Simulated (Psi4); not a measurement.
# AlH2O2F (SMILES [OH][Al]([OH])[F]): B2PLYP/def2-SVPD (density fitting for correlation)

What is the vertical singlet–triplet gap of AlH2O2F at B2PLYP/def2-SVPD (density fitting for correlation)? 

The calculation is run with Psi4 1.11.

1 further run of the same task is left out (set aside as unsound or not needed).

**1. The structure to begin with**

AlH2O2F: 6 atoms, total charge 0, spin state singlet. SMILES: `[OH][Al]([OH])[F]`. The coordinates come from a PBE0-D4/def2-TZVP relaxation. This is one conformer, not always the lowest.

Bond lengths: O1–Al2 1.680 Å, Al2–O3 1.680 Å, Al2–F4 1.647 Å, O1–H5 0.955 Å, O3–H6 0.955 Å. Angles: O1–Al2–O3 118.5°, O1–Al2–F4 120.7°, O3–Al2–F4 120.7°, Al2–O1–H5 122.9°, Al2–O3–H6 122.9°.

**2. A single-point energy at B2PLYP/def2-SVPD (density fitting for correlation)**

Contents of input.json:

```json
{
 "schema_name": "qcschema_input",
 "schema_version": 1,
 "molecule": {
  "schema_name": "qcschema_molecule",
  "schema_version": 2,
  "symbols": ["O", "Al", "O", "F", "H", "H"],
  "geometry": [-1.08205718, 2.5088004, -1.28274609, -0.08598254, -0.27495515, -0.12755651, 1.99933024, -0.26380577, 2.26578162, -1.13100109, -2.95628755, -1.31506041, -2.26445882, 2.64089226, -2.64013637, 2.64391582, -1.77558667, 3.01222344],
  "molecular_charge": 0,
  "molecular_multiplicity": 1,
  "fix_symmetry": "c1",
  "fix_com": true,
  "fix_orientation": true
 },
 "driver": "energy",
 "model": {
  "method": "b2plyp",
  "basis": "def2-SVPD"
 },
 "keywords": {
  "reference": "rks",
  "puream": true,
  "e_convergence": 1e-09,
  "d_convergence": 1e-08,
  "scf_type": "pk",
  "dft_radial_points": 99,
  "dft_spherical_points": 590,
  "num_frozen_docc": 8
 }
}
```

Launch:

```bash
$ psi4 --qcschema input.json -n 1 --memory 1600MB
```

stdout:

```text
[...]
  Running in c1 symmetry.
[...]
  Nuclear repulsion =  161.360137329478221
[...]
  Multiplicity = 1
[...]
  Nalpha       = 20
  Nbeta        = 20
[...]
    Number of basis functions: 109
[...]
   @RKS iter   1:  -493.00138154972245   -7.69061e-01   8.88681e-03 ADIIS/DIIS
[...]
   @RKS iter  10:  -493.34957217238508   -3.41061e-12   8.88802e-09 DIIS
[...]
    Orbital Energies [Eh]
    ---------------------
    Doubly Occupied:
       1A    -57.089977     2A    -25.339253     3A    -19.735168
       4A    -19.735136     5A     -4.486236     6A     -2.946638
       7A     -2.943964     8A     -2.942057     9A     -1.299162
      10A     -1.120045    11A     -1.111244    12A     -0.618518
      13A     -0.572253    14A     -0.558192    15A     -0.515034
      16A     -0.513093    17A     -0.441564    18A     -0.428984
      19A     -0.426634    20A     -0.409073
[...]
  @RKS Final Energy:  -493.34957217238508
   => Energetics <=
    Nuclear Repulsion Energy =            161.3601373294782206
    One-Electron Energy =               -1006.7615405454848769
    Two-Electron Energy =                 374.6216127240467131
    DFT Exchange-Correlation Energy =     -22.5697816804251588
    Empirical Dispersion Energy =           0.0000000000000000
    VV10 Nonlocal Energy =                  0.0000000000000000
    Total Energy =                       -493.3495721723850806
[...]
 Multipole Moments:
 ------------------------------------------------------------------------------------
     Multipole            Electronic (a.u.)      Nuclear  (a.u.)        Total (a.u.)
 ------------------------------------------------------------------------------------
 L = 1.  Multiply by 2.5417464519 to convert [e a0] to [Debye]
 Dipole X            :          3.4679809           -3.5791414           -0.1111604
 Dipole Y            :         11.0706535          -11.3557423           -0.2850888
 Dipole Z            :          5.1309683           -5.2574070           -0.1264387
 Magnitude           :                                                    0.3310876
[...]
```

The result, in JSON:

```text
{
 "driver": "energy",
 "model": {
  "method": "b2plyp",
  "basis": "def2-SVPD"
 },
 "success": true,
 "return_result": -493.5646571423331,
 "properties": {
  "calcinfo_nbasis": 109,
  "calcinfo_nmo": 109,
  "calcinfo_nalpha": 20,
  "calcinfo_nbeta": 20,
  "calcinfo_natom": 6,
  "nuclear_repulsion_energy": 161.36013732947822,
  "return_energy": -493.5646571423331,
  "scf_one_electron_energy": -1006.7615405454849,
  "scf_two_electron_energy": 374.6216127240467,
  "scf_xc_energy": -22.56978168042516,
  "scf_dipole_moment": [-0.11116042613613564, -0.28508879577574575, -0.12643873590584942],
  "scf_total_energy": -493.3495721723851,
  "scf_iterations": 10
 }
}
```

Wall time 12 s (1 thread of Intel Xeon 6975P-C (Granite Rapids), shared host); peak memory 0.56 GiB.

**3. The triplet at the same level**

Contents of alfh2o2.in:

```
memory 1600 mb

molecule geom {
  0 3
  O     -0.572600     1.327600    -0.678800
  Al    -0.045500    -0.145500    -0.067500
  O      1.058000    -0.139600     1.199000
  F     -0.598500    -1.564400    -0.695900
  H     -1.198300     1.397500    -1.397100
  H      1.399100    -0.939600     1.594000
  symmetry c1
  no_reorient
  no_com
}

set {
  basis def2-SVPD
  reference uks
  puream true
  e_convergence 1e-09
  d_convergence 1e-08
  scf_type pk
  dft_radial_points 99
  dft_spherical_points 590
  num_frozen_docc 8
  maxiter 200
}

energy_value = energy("b2plyp")
```

Launch:

```bash
$ psi4 -i alfh2o2.in -o alfh2o2.out -n 1
```

alfh2o2.out:

```text
[...]
  Running in c1 symmetry.
[...]
  Nuclear repulsion =  161.360137223680454
[...]
  Multiplicity = 3
[...]
  Nalpha       = 21
  Nbeta        = 19
[...]
    Number of basis functions: 109
[...]
   @UKS iter   1:  -492.87895605510340   -6.46635e-01   6.63952e-03 DIIS/ADIIS
[...]
   @UKS iter  15:  -493.08501694040939   -4.71800e-12   6.69070e-09 DIIS
[...]
   @S^2 Observed:                2.029926989E+00
[...]
    Orbital Energies [Eh]
    ---------------------
    Alpha Occupied:
       1A    -57.104758     2A    -25.324917     3A    -19.859791
       4A    -19.859708     5A     -4.502824     6A     -2.960116
       7A     -2.959123     8A     -2.958620     9A     -1.287602
      10A     -1.245026    11A     -1.238565    12A     -0.712346
      13A     -0.674967    14A     -0.573858    15A     -0.570727
      16A     -0.560515    17A     -0.548571    18A     -0.528556
      19A     -0.493669    20A     -0.490559    21A     -0.138062
    Alpha Virtual:
      22A      0.007508    23A      0.017379    24A      0.046358
      25A      0.073789    26A      0.083772    27A      0.101768
[...]
  @UKS Final Energy:  -493.08501694040939
   => Energetics <=
    Nuclear Repulsion Energy =            161.3601372236804536
    One-Electron Energy =               -1004.7385952753581932
    Two-Electron Energy =                 372.7876171420031142
    DFT Exchange-Correlation Energy =     -22.4941760307347813
    Empirical Dispersion Energy =           0.0000000000000000
    VV10 Nonlocal Energy =                  0.0000000000000000
    Total Energy =                       -493.0850169404093890
[...]
 Multipole Moments:
 ------------------------------------------------------------------------------------
     Multipole            Electronic (a.u.)      Nuclear  (a.u.)        Total (a.u.)
 ------------------------------------------------------------------------------------
 L = 1.  Multiply by 2.5417464519 to convert [e a0] to [Debye]
 Dipole X            :          3.7858289           -3.5791413            0.2066877
 Dipole Y            :         11.8871423          -11.3557422            0.5314001
 Dipole Z            :          5.4929508           -5.2574071            0.2355437
 Magnitude           :                                                    0.6169171
[...]
```

Run time: 24 s. Hardware: 1 thread of Intel Xeon 6975P-C (Granite Rapids), shared host; peak memory 0.56 GiB.

**4. Summary of results**

At B2PLYP/def2-SVPD (density fitting for correlation), 8 core orbitals frozen:

| quantity | value |
| --- | --- |
| singlet: total energy | -493.56466 Eh |
| singlet: HOMO energy (SCF part's orbitals) | -11.13 eV |
| singlet: LUMO energy (SCF part's orbitals) | -0.30 eV |
| singlet: HOMO–LUMO gap (SCF part's orbitals) | 10.84 eV |
| triplet: total energy | -493.30554 Eh |
| triplet: HOMO energy (SCF part's orbitals) (highest over α and β) | -3.76 eV |
| triplet: ⟨S²⟩ | 2.030 |
| vertical energy of the triplet above the singlet | 7.051 eV |

In words: At this shape the triplet lies 7.05 eV (163 kcal/mol) above the singlet.
